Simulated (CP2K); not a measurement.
# Two attempts at VCl2OF (SMILES [O]=[V]([F])([Cl])[Cl])

Wanted: the energy of VCl2OF, IPEA1-xTB.

The results are computed with CP2K 2026.2.

6 further runs of the same task are left out: 3 that didn't finish, 3 set aside as unsound or not needed.

### Step 1. The system as given

The species is VCl2OF (5 atoms), meant as a singlet with charge 0. As SMILES, `[O]=[V]([F])([Cl])[Cl]`. The shape comes from GFN2-xTB, which is rough for such elements, and wasn't checked as a minimum.

Bond lengths: O1–V2 1.518 Å, V2–F3 1.635 Å, V2–Cl4 2.003 Å, V2–Cl5 2.003 Å. Angles: O1–V2–F3 113.7°, O1–V2–Cl4 107.4°, O1–V2–Cl5 107.6°, F3–V2–Cl4 110.7°, F3–V2–Cl5 110.7°, Cl4–V2–Cl5 106.6°.

### Step 2. The input as first written

Contents of calc.inp:

```
&global
 project_name calc
 run_type ENERGY
 print_level MEDIUM
&end global
&force_eval
 method Quickstep
 &dft
  # Quickstep
  &QUICKSTEP
   method XTB
   eps_default 1.0E-10
   &xtb
    gfn_type TBLITE
    &tblite
     method IPEA1
    &end tblite
    check_atomic_charges F
   &end xtb
  &end qs
  &poisson
   periodic NONE
   poisson_solver ANALYTIC
  &end poisson
  &scf
   scf_guess ATOMIC
   eps_scf 1.0E-06
   max_scf 150
   added_mos 2
   &diagonalization
    algorithm STANDARD
   &end diagonalization
   &mixing
    method DIRECT_P_MIXING
    alpha 0.4
   &end mixing
   &smear ON
    method FERMI_DIRAC
    electronic_temperature [K] 300
   &end smear
  &end scf
  &print
   &moments
    periodic F
    reference COM
    max_moment 1
   &end moments
   &mo ON
    energies T
    occupation_numbers T
    ndigits 6
    &each
     qs_scf 0
    &end each
    add_last NUMERIC
   &end mo
   &hirshfeld OFF
   &end hirshfeld
  &end print
 &end dft
 &subsys
  # vacuum box
  &cell
   abc 18.8 18.8 18.6
   periodic NONE
  &end cell
  &coord
   O     -0.476040     0.053470     1.516370
   V      0.057850    -0.065830     0.100720
   F      1.352390    -1.056200    -0.031190
   Cl    -1.446470    -0.710950    -1.054160
   Cl     0.512280     1.779510    -0.531740
  &end coord
  &topology
   &center_coordinates
   &end center_coordinates
  &end topology
 &end subsys
&end force_eval
```

Launch:

```console
OMP_NUM_THREADS=1 cp2k.psmp -i calc.inp > calc.out 2>&1
```

Standard output:

```text
Possible matches for unknown subsection

 QUICKSTEP

   keyword UKS in section %__ROOT__%FORCE_EVAL%DFT score:  104
   keyword MULTIP in section %__ROOT__%FORCE_EVAL%DFT score:  104
   keyword ROKS in section %__ROOT__%FORCE_EVAL%DFT score:  103
   enum MULLIKEN in section %__ROOT__%FORCE_EVAL%DFT for keyword PLUS_U_METHOD score:  103
   keyword SUBCELLS in section %__ROOT__%FORCE_EVAL%DFT score:  103

 *******************************************************************************
 *   ___                                                                       *
 *  /   \                                                                      *
 * [ABORT]                                                                     *
 *  \___/               unknown subsection QUICKSTEP of section DFT            *
 *    |                                                                        *
 *  O/|                                                                        *
 * /| |                                                                        *
 * / \                                               input/input_parsing.F:192 *
 *******************************************************************************

 ===== Routine Calling Stack =====

            4 section_vals_parse
            3 section_vals_parse
            2 section_vals_parse
            1 read_input

Program received signal SIGABRT: Process abort signal.

Backtrace for this error:
#0  0x41f7915af957 in ???
#1  0x41f7b1e64cac in __pthread_kill_implementation
#2  0x41f7b1e0bfb7 in raise
#3  0x41f7b1df5d37 in abort
#4  0x41f791c82d83 in ???
#5  0x41f791c84297 in ???
#6  0x41f791df3e77 in ???
#7  0x41f791df38f7 in ???
#8  0x41f791df38f7 in ???
#9  0x41f7916c9807 in ???
#10  0x41f791f34e8b in ???
#11  0x41f791f39d0b in ???
#12  0x41f791650db3 in ???
#13  0x41f79164ef13 in ???
#14  0x41f7b1df6573 in __libc_start_call_main
#15  0x41f7b1df6657 in __libc_start_main_impl
#16  0x41f79164f06f in ???
#17  0xffffffffffffffff in ???
```

It took 0.24 s on 1 thread of Arm Neoverse V2, shared host.

### Step 3. Reading the log

The program refused the input.

The log says `\___/               unknown subsection QUICKSTEP of section DFT`. What is wrong: unknown section.

### Step 4. The mended input

Contents of run.inp:

```
&GLOBAL
   PROJECT run
   RUN_TYPE ENERGY
   PRINT_LEVEL MEDIUM
&END GLOBAL
&FORCE_EVAL
   METHOD Quickstep
   &DFT
      CHARGE 0
      MULTIPLICITY 1
      &QS
         METHOD XTB
         EPS_DEFAULT 1.0E-10
         &XTB
            GFN_TYPE TBLITE
            &TBLITE
               METHOD IPEA1
            &END TBLITE
            CHECK_ATOMIC_CHARGES F
         &END XTB
      &END QS
      &POISSON
         PERIODIC NONE
         POISSON_SOLVER ANALYTIC
      &END POISSON
      &SCF
         SCF_GUESS ATOMIC
         EPS_SCF 1.0E-06
         MAX_SCF 150
         ADDED_MOS 2
         &DIAGONALIZATION
            ALGORITHM STANDARD
         &END DIAGONALIZATION
         &MIXING
            METHOD DIRECT_P_MIXING
            ALPHA 0.4
         &END MIXING
         &SMEAR ON
            METHOD FERMI_DIRAC
            ELECTRONIC_TEMPERATURE [K] 300
         &END SMEAR
      &END SCF
      &PRINT
         &MOMENTS
            PERIODIC F
            REFERENCE COM
            MAX_MOMENT 1
         &END MOMENTS
         &MO ON
            ENERGIES T
            OCCUPATION_NUMBERS T
            NDIGITS 6
            &EACH
               QS_SCF 0
            &END EACH
            ADD_LAST NUMERIC
         &END MO
         &HIRSHFELD OFF
         &END HIRSHFELD
      &END PRINT
   &END DFT
   &SUBSYS
      &CELL
         ABC [angstrom] 18.8 18.8 18.6
         PERIODIC NONE
      &END CELL
      &COORD
         O     -0.476040     0.053470     1.516370
         V      0.057850    -0.065830     0.100720
         F      1.352390    -1.056200    -0.031190
         Cl    -1.446470    -0.710950    -1.054160
         Cl     0.512280     1.779510    -0.531740
      &END COORD
      &TOPOLOGY
         &CENTER_COORDINATES
         &END CENTER_COORDINATES
      &END TOPOLOGY
   &END SUBSYS
&END FORCE_EVAL
```

Launch:

```console
OMP_NUM_THREADS=1 cp2k.psmp -i run.inp > run.out 2>&1
```

Standard output:

```text
CP2K| version string:                                       CP2K version 2026.2
[...]
 GLOBAL| Method name                                                        CP2K
[...]
 GLOBAL| Run type                                                         ENERGY
[...]
                             - Atoms:                                          5
[...]
                             - Spherical basis functions:                     37
[...]
 Number of electrons:                                                         32
[...]
  *** SCF run converged in    35 steps ***
[...]
  Fermi energy:                                                -0.39533722883556
[...]
 TB_DIPOLE| Moment [Debye]         -0.37868572       0.58954764      -1.36642261
 TB_DIPOLE| Derivative [a.u.]       0.00000000       0.00000000       0.00000000
[...]
 ENERGY| Total FORCE_EVAL ( QS ) energy [hartree]            -20.567129348460053
[...]
```

Wall time 0.22 s (1 thread of Arm Neoverse V2, shared host).

### Step 5. Results

Level: IPEA1-xTB.

| quantity | value |
| --- | --- |
| total energy | -20.56713 Eh |
| dipole moment (from atomic charges alone) | 1.54 D |
| HOMO energy | -13.91 eV |
| LUMO energy | -9.88 eV |
| HOMO–LUMO gap | 4.03 eV |

What this shows: The dipole comes from point charges on the atoms alone, without atomic dipoles, so it is partial.
